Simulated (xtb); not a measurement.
**CH6GeNOSi (SMILES O=CN[SiH][GeH3]): GFN0-xTB**

Aim: the vertical doublet–quartet gap of CH6GeNOSi at GFN0-xTB, from 2 runs. 

The calculation is run with xtb 6.7.1.

20 further runs of the same task are left out: 20 set aside as unsound or not needed.

## Step 1: Starting point

The species is CH6GeNOSi (11 atoms), meant as a doublet with charge 0. SMILES: `O=CN[SiH][GeH3]`. The shape comes from GFN2-xTB, which is rough for such elements, and wasn't checked as a minimum. This is one conformer, not always the lowest.

Bond lengths: O1–C2 1.216 Å, C2–N3 1.336 Å, N3–Si4 1.773 Å, Si4–Ge5 2.335 Å, C2–H6 1.104 Å, N3–H7 1.008 Å, Si4–H8 1.475 Å, Ge5–H9 1.495 Å, Ge5–H10 1.492 Å, Ge5–H11 1.526 Å. Some angles: O1–C2–N3 124.0°, C2–N3–Si4 120.2°, N3–Si4–Ge5 107.4°, O1–C2–H6 120.9°, N3–C2–H6 115.1°, C2–N3–H7 117.0°, Si4–N3–H7 122.7°, N3–Si4–H8 98.2°, Ge5–Si4–H8 120.7°, Si4–Ge5–H9 119.8°. A long bond or contact: O1–Si4 2.956 Å.

## Step 2: Energy and forces at GFN0-xTB

Contents of xcontrol:

```
$chrg 0
$spin 1
$end
```

Contents of mol.coord:

```
$coord
     -0.039079536257      2.480171052265      1.821507011527  o
      1.279136716498      0.920485595305      2.873120702620  c
      1.980527464914     -1.269234551605      1.830634388709  n
      1.177677320867     -1.953504381332     -1.350039240694  si
     -1.925536434687      0.933656986394     -2.575299865379  ge
      1.967318279303      1.235351762190      4.817856754733  h
      3.077872528223     -2.415410137974      2.882796100378  h
      0.561286453536     -4.652354540739     -1.031941642136  h
     -4.200558818863      1.325812951776     -0.945978000726  h
     -0.869992113255      3.454589431167     -3.265201078957  h
     -3.008651860278     -0.059564167448     -5.057474027336  h
$end
```

Started as:

```
$ xtb mol.coord --grad --gfn 0 -I xcontrol | tee run.log
```

Output:

```text
* xtb version 6.7.1
[...]
          :  # basis functions                  44          :
[...]
          :  # electrons                        29          :
[...]
 Zeroth order Hamiltonian       ...        0 min,  0.001 sec ( 13.641%)
[...]
         ::                     SUMMARY                     ::
         :::::::::::::::::::::::::::::::::::::::::::::::::::::
         :: total energy             -15.535731688271 Eh    ::
         :: gradient norm              0.043978219434 Eh/a0 ::
         :: HOMO-LUMO gap              2.075288691238 eV    ::
         ::.................................................::
         :: H0 energy                -15.446920724712 Eh    ::
         :: repulsion energy           0.153727626414 Eh    ::
         :: electrostat energy        -0.215222684146 Eh    ::
         :: -> Gsolv                   0.000000000000 Eh    ::
         ::    -> Gsasa                0.000000000000 Eh    ::
         ::    -> Gshift               0.000000000000 Eh    ::
         :: dispersion energy         -0.003272752023 Eh    ::
         :: short-range corr.         -0.024043153803 Eh    ::
         :: add. restraining           0.000000000000 Eh    ::
         :: total charge              -0.000000000000 e     ::
         :::::::::::::::::::::::::::::::::::::::::::::::::::::
[...]
        15        1.0000           -0.3247847              -8.8378 (HOMO)
        16                         -0.2485192              -6.7626 (LUMO)
[...]
     #   Z          covCN         q      C6AA      α(0)
     1   8          0.893    -0.662    27.591     7.049
     2   6          2.759     0.713    16.907     6.712
     3   7          2.591    -1.114    56.870    11.290
     4  14          2.740     0.515   198.284    30.186
     5  32          3.781     0.579   174.928    23.583
     6   1          0.923    -0.008     3.210     2.802
     7   1          0.860     0.375     0.527     1.137
     8   1          0.915    -0.080     4.925     3.471
     9   1          0.939    -0.078     4.853     3.444
    10   1          0.940    -0.090     5.228     3.575
    11   1          0.931    -0.148     7.584     4.306
[...]
          | TOTAL ENERGY              -15.535731688271 Eh   |
          | GRADIENT NORM               0.043978219434 Eh/α |
          | HOMO-LUMO GAP               2.075288691238 eV   |
           -------------------------------------------------
[...]
```

Standard error:

```text
normal termination of xtb
```

Wall time 0.034 s (1 thread of Arm Neoverse N1, shared host).

## Step 3: The quartet, same level

Contents of struc.tmol:

```
$coord
     -0.039079536257      2.480171052265      1.821507011527  o
      1.279136716498      0.920485595305      2.873120702620  c
      1.980527464914     -1.269234551605      1.830634388709  n
      1.177677320867     -1.953504381332     -1.350039240694  si
     -1.925536434687      0.933656986394     -2.575299865379  ge
      1.967318279303      1.235351762190      4.817856754733  h
      3.077872528223     -2.415410137974      2.882796100378  h
      0.561286453536     -4.652354540739     -1.031941642136  h
     -4.200558818863      1.325812951776     -0.945978000726  h
     -0.869992113255      3.454589431167     -3.265201078957  h
     -3.008651860278     -0.059564167448     -5.057474027336  h
$end
```

Started as:

```
$ xtb struc.tmol --json --uhf 3 --gfn 0 --grad --parallel 1 > run.log 2> xtb.err
```

Output:

```text
* xtb version 6.7.1
[...]
          :  # basis functions                  44          :
[...]
          :  # electrons                        29          :
[...]
 Zeroth order Hamiltonian       ...        0 min,  0.001 sec ( 13.553%)
[...]
         ::                     SUMMARY                     ::
         :::::::::::::::::::::::::::::::::::::::::::::::::::::
         :: total energy             -15.374017193708 Eh    ::
         :: gradient norm              0.107152487856 Eh/a0 ::
         :: HOMO-LUMO gap              0.249870097684 eV    ::
         ::.................................................::
         :: H0 energy                -15.285206230149 Eh    ::
         :: repulsion energy           0.153727626414 Eh    ::
         :: electrostat energy        -0.215222684146 Eh    ::
         :: -> Gsolv                   0.000000000000 Eh    ::
         ::    -> Gsasa                0.000000000000 Eh    ::
         ::    -> Gshift               0.000000000000 Eh    ::
         :: dispersion energy         -0.003272752023 Eh    ::
         :: short-range corr.         -0.024043153803 Eh    ::
         :: add. restraining           0.000000000000 Eh    ::
         :: total charge              -0.000000000000 e     ::
         :::::::::::::::::::::::::::::::::::::::::::::::::::::
[...]
        16        0.9921           -0.2485192              -6.7626 (HOMO)
        17        0.0079           -0.2393367              -6.5127 (LUMO)
[...]
     #   Z          covCN         q      C6AA      α(0)
     1   8          0.893    -0.662    27.591     7.049
     2   6          2.759     0.713    16.907     6.712
     3   7          2.591    -1.114    56.870    11.290
     4  14          2.740     0.515   198.284    30.186
     5  32          3.781     0.579   174.928    23.583
     6   1          0.923    -0.008     3.210     2.802
     7   1          0.860     0.375     0.527     1.137
     8   1          0.915    -0.080     4.925     3.471
     9   1          0.939    -0.078     4.853     3.444
    10   1          0.940    -0.090     5.228     3.575
    11   1          0.931    -0.148     7.584     4.306
[...]
          | TOTAL ENERGY              -15.374017193708 Eh   |
          | GRADIENT NORM               0.107152487856 Eh/α |
          | HOMO-LUMO GAP               0.249870097684 eV   |
           -------------------------------------------------
[...]
```

Standard error:

```text
normal termination of xtb
```

Wall time 0.031 s (1 thread of Arm Neoverse N1, shared host).

## Step 4: What came out

Level: GFN0-xTB.

| quantity | value |
| --- | --- |
| doublet: total energy | -15.53573 Eh |
| doublet: dipole moment | 5.38 D |
| doublet: HOMO energy (partly filled) | -8.84 eV |
| doublet: LUMO energy | -6.76 eV |
| doublet: dispersion energy | -8.59 kJ/mol |
| doublet: largest force on an atom | 1.212 eV/Å |
| doublet: mean polarisability (D4 model) | 97.6 bohr³ |
| quartet: total energy | -15.37402 Eh |
| quartet: dipole moment | 2.63 D |
| quartet: HOMO energy (partly filled) | -6.76 eV |
| quartet: LUMO energy | -6.51 eV |
| quartet: dispersion energy | -8.59 kJ/mol |
| quartet: largest force on an atom | 3.486 eV/Å |
| quartet: mean polarisability (D4 model) | 97.6 bohr³ |
| vertical energy of the quartet above the doublet | 4.400 eV |

**Reading.** The method runs without spin polarisation, so open shells lack the exchange term that lowers high spin: such gaps come out too high and can have the wrong sign. The largest force (doublet) is 1.21 eV/Å: the shape isn't a stationary point for this species at this level. At this shape the quartet lies 4.40 eV (101 kcal/mol) above the doublet.
